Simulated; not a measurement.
# SnH2S2F2 (SMILES [F][Sn]([F])([SH])[SH]) at wB97X/def2-SVP (core potential)

What is the electronic atomisation energy of SnH2S2F2 at wB97X/def2-SVP (core potential)? 

Program for the calculation: unnamed code.

45 further runs of the same task are left out: 45 set aside as unsound or not needed. Runs told in other sessions of the task aren't counted.

## Step 1: The molecule

The species is SnH2S2F2 (7 atoms), meant as a singlet with charge 0. As SMILES, `[F][Sn]([F])([SH])[SH]`. The shape is that of a PBE0-D4/def2-TZVP optimisation. This is one conformer, not always the lowest.

Bond lengths: F1–Sn2 1.902 Å, Sn2–F3 1.906 Å, Sn2–S4 2.359 Å, Sn2–S5 2.362 Å, S4–H6 1.346 Å, S5–H7 1.346 Å. Angles: F1–Sn2–F3 102.6°, F1–Sn2–S4 105.1°, F1–Sn2–S5 112.8°, F3–Sn2–S4 113.0°, F3–Sn2–S5 105.0°, S4–Sn2–S5 117.6°, Sn2–S4–H6 91.6°, Sn2–S5–H7 90.4°.

## Step 2: A single-point energy at wB97X/def2-SVP (core potential)

The input, input.yaml:

```yaml
crystal:
  periodic: [false, false, false]
  atoms:
    - {symbol: F, position_ang: [0.246200, -2.260000, 0.562200]}
    - {symbol: Sn, position_ang: [0.078900, -0.394700, 0.232400]}
    - {symbol: F, position_ang: [1.629500, 0.318000, 1.082100]}
    - {symbol: S, position_ang: [-1.928000, 0.238900, 1.297200]}
    - {symbol: S, position_ang: [0.326700, 0.156800, -2.051400]}
    - {symbol: H, position_ang: [-1.920300, 1.436500, 0.683700]}
    - {symbol: H, position_ang: [1.628300, 0.436500, -1.851900]}
basis:
  gaussian: {orbitals: def2-SVP}
hamiltonian: {xc: {name: wB97X}}
output: {orbitals: {seedname: orbitals}}
accuracy: high
```

The run is started by

```sh
$ dft run input.yaml --threads 1 --pin off --max-ram 2610MiB --events-out events.jsonl --progress --plain --runs-dir runs
```

Standard output:

```text
Warning: RAYON_NUM_THREADS=1 ignored (pool sized by the plan → 1); use --threads N
Functional definition: wB97X
  name "wB97X"
  parameter omega = 0.3/bohr
  parameter cx = 0.157706
  parameter cx1 = 0.726479
  parameter cx2 = 1.04760
  parameter cx3 = -5.70635
  parameter cx4 = 13.2794
  parameter css1 = -4.33879
  parameter css2 = 18.2308
  parameter css3 = -31.7430
  parameter css4 = 17.2901
  parameter cos1 = 2.37031
  parameter cos2 = -11.3995
  parameter cos3 = 6.58405
  parameter cos4 = -3.78132
  exchange = spin_sum(e_x_unif_sr(omega)*poly(b97_u_x, 1 - cx, cx1, cx2, cx3, cx4)) + cx*exact_x_sr(omega)
      + exact_x_lr(omega)
  correlation = spin_sum(e_c_pw_same_spin*poly(b97_u_same, 1, css1, css2, css3, css4))
      + integral(e_c_pw_opposite_spin*poly(b97_u_opposite, 1, cos1, cos2, cos3, cos4))
2157 factors; integrals over basis functions are off by at most 1.4e-8 eV
402 factors; integrals over basis functions are off by at most 2.0e-9 eV
mean field evaluation 1: about -32955.3151 eV, gradient 5.0e1 eV
mean field evaluation 2: about -32953.8034 eV, gradient 6.4e1 eV
mean field evaluation 4: about -32959.9805 eV, gradient 1.3e0 eV
mean field evaluation 8: about -32960.0764 eV, gradient 8.6e-2 eV
mean field evaluation 16: about -32960.0764 eV, gradient 8.5e-5 eV
mean field -32960.07641593 eV, -1211.2604671433 hartree, gradient 3.4e-8 eV, S^2 0.000000; 0 other end points of the search recorded, 0 dependent functions left out
reference -32960.07641254 eV, -1211.2604670186 hartree; 37, 37 occupied and 63, 63 virtual orbitals, 2157 factors
Total energy: -32960.07641254 eV, -1211.2604670186 hartree
```

It took 41 s on 1 thread of Arm Neoverse V2, shared host; peak memory 0.69 GiB.

## Step 3: The F atom

The input, input.yaml:

```yaml
crystal:
  periodic: [false, false, false]
  atoms:
    - symbol: F
      position_ang: [0.000000, 0.000000, 0.000000]
basis:
  gaussian: {orbitals: def2-SVP}
magnetization: {spin_polarized: true, initial_magnetization: 1}
hamiltonian: {xc: {name: wB97X}}
accuracy: high
```

Run the same way, it converges to -99.61884 Eh (log not shown).

## Step 4: The H atom, same level

The input, molecule.yaml:

```yaml
crystal:
  periodic: [false, false, false]
  atoms:
    - {symbol: H, position_ang: [0.000000, 0.000000, 0.000000]}
basis:
  gaussian: {orbitals: def2-SVP}
magnetization: {spin_polarized: true, initial_magnetization: 1}
hamiltonian: {xc: {name: wB97X}}
accuracy: high
```

The run is started by

```sh
$ dft run molecule.yaml --threads 1 --pin off --max-ram 2610MiB --events-out events.jsonl --progress --plain --runs-dir runs
```

Standard output:

```text
Warning: RAYON_NUM_THREADS=1 ignored (pool sized by the plan → 1); use --threads N
[... 17 set-up lines as earlier in the session ...]
      + exact_x_lr(omega)
[... 1 set-up line as earlier in the session ...]
      + integral(e_c_pw_opposite_spin*poly(b97_u_opposite, 1, cos1, cos2, cos3, cos4))
15 factors; integrals over basis functions are off by at most 8.9e-10 eV
15 factors; integrals over basis functions are off by at most 7.0e-10 eV
mean field evaluation 1: about -13.6047 eV, gradient 1.1e0 eV
mean field evaluation 2: about -13.6196 eV, gradient 2.8e-1 eV
mean field evaluation 4: about -13.6221 eV, gradient 4.2e-5 eV
mean field evaluation 8: about -13.6221 eV, gradient 8.8e-11 eV
mean field -13.62211750 eV, -0.5006035846 hartree, gradient 3.3e-9 eV, S^2 0.750000; 0 other end points of the search recorded, 0 dependent functions left out
reference -13.62211771 eV, -0.5006035924 hartree; 1, 0 occupied and 4, 5 virtual orbitals, 15 factors
Total energy: -13.62211771 eV, -0.5006035924 hartree
```

It took 0.42 s on 1 thread of Arm Neoverse V2, shared host.

## Step 5: The S atom, same level

The input, job.yaml:

```yaml
basis:
  gaussian: {orbitals: def2-SVP}
crystal:
  periodic: [false, false, false]
  atoms:
    - symbol: S
      position_ang: [0.000000, 0.000000, 0.000000]
magnetization: {spin_polarized: true, initial_magnetization: 2}
hamiltonian: {xc: {name: wB97X}}
accuracy: high
```

Run the same way, it converges to -397.97340 Eh (log not shown).

## Step 6: The Sn atom, same level

The input, input.yaml:

```yaml
crystal:
  periodic: [false, false, false]
  atoms:
    - {symbol: Sn, position_ang: [0.000000, 0.000000, 0.000000]}
basis:
  gaussian: {orbitals: def2-SVP}
magnetization: {spin_polarized: true, initial_magnetization: 2}
hamiltonian: {xc: {name: wB97X}}
accuracy: high
```

The run is started by

```sh
$ dft run input.yaml --threads 1 --pin off --max-ram 2610MiB --events-out events.jsonl --progress --plain --runs-dir runs
```

Standard output:

```text
Warning: RAYON_NUM_THREADS=1 ignored (pool sized by the plan → 1); use --threads N
[... 17 set-up lines as earlier in the session ...]
      + exact_x_lr(omega)
[... 1 set-up line as earlier in the session ...]
      + integral(e_c_pw_opposite_spin*poly(b97_u_opposite, 1, cos1, cos2, cos3, cos4))
223 factors; integrals over basis functions are off by at most 2.0e-9 eV
94 factors; integrals over basis functions are off by at most 1.5e-9 eV
mean field evaluation 1: about -5830.7298 eV, gradient 2.0e0 eV
mean field evaluation 2: about -5830.7818 eV, gradient 5.3e-1 eV
mean field evaluation 4: about -5830.7792 eV, gradient 5.2e-1 eV
mean field evaluation 8: about -5830.7835 eV, gradient 3.4e-3 eV
mean field evaluation 16: about -5830.7835 eV, gradient 2.0e-8 eV
mean field -5830.78346234 eV, -214.2773399941 hartree, gradient 2.1e-8 eV, S^2 2.002063; 0 other end points of the search recorded, 0 dependent functions left out
reference -5830.78346233 eV, -214.2773399937 hartree; 12, 10 occupied and 14, 16 virtual orbitals, 223 factors
Total energy: -5830.78346233 eV, -214.2773399937 hartree
```

Run time: 6 s. Hardware: 1 thread of Arm Neoverse V2, shared host; peak memory 0.27 GiB.

## Step 7: What came out

Level: wB97X/def2-SVP (core potential).

| quantity | value |
| --- | --- |
| molecule: total energy | -1211.26047 Eh |
| molecule: HOMO energy | -10.77 eV |
| molecule: LUMO energy | -0.17 eV |
| molecule: HOMO–LUMO gap | 10.60 eV |
| F atom: total energy | -99.61884 Eh |
| F atom: ⟨S²⟩ | 0.751 |
| H atom: total energy | -0.50060 Eh |
| H atom: ⟨S²⟩ | 0.750 |
| S atom: total energy | -397.97340 Eh |
| S atom: ⟨S²⟩ | 2.003 |
| Sn atom: total energy | -214.27734 Eh |
| Sn atom: ⟨S²⟩ | 2.002 |
| electronic atomisation energy | 21.700 eV |

In words: Taking the molecule apart into free atoms costs 21.70 eV (500 kcal/mol), before zero-point energy and without spin-orbit coupling.
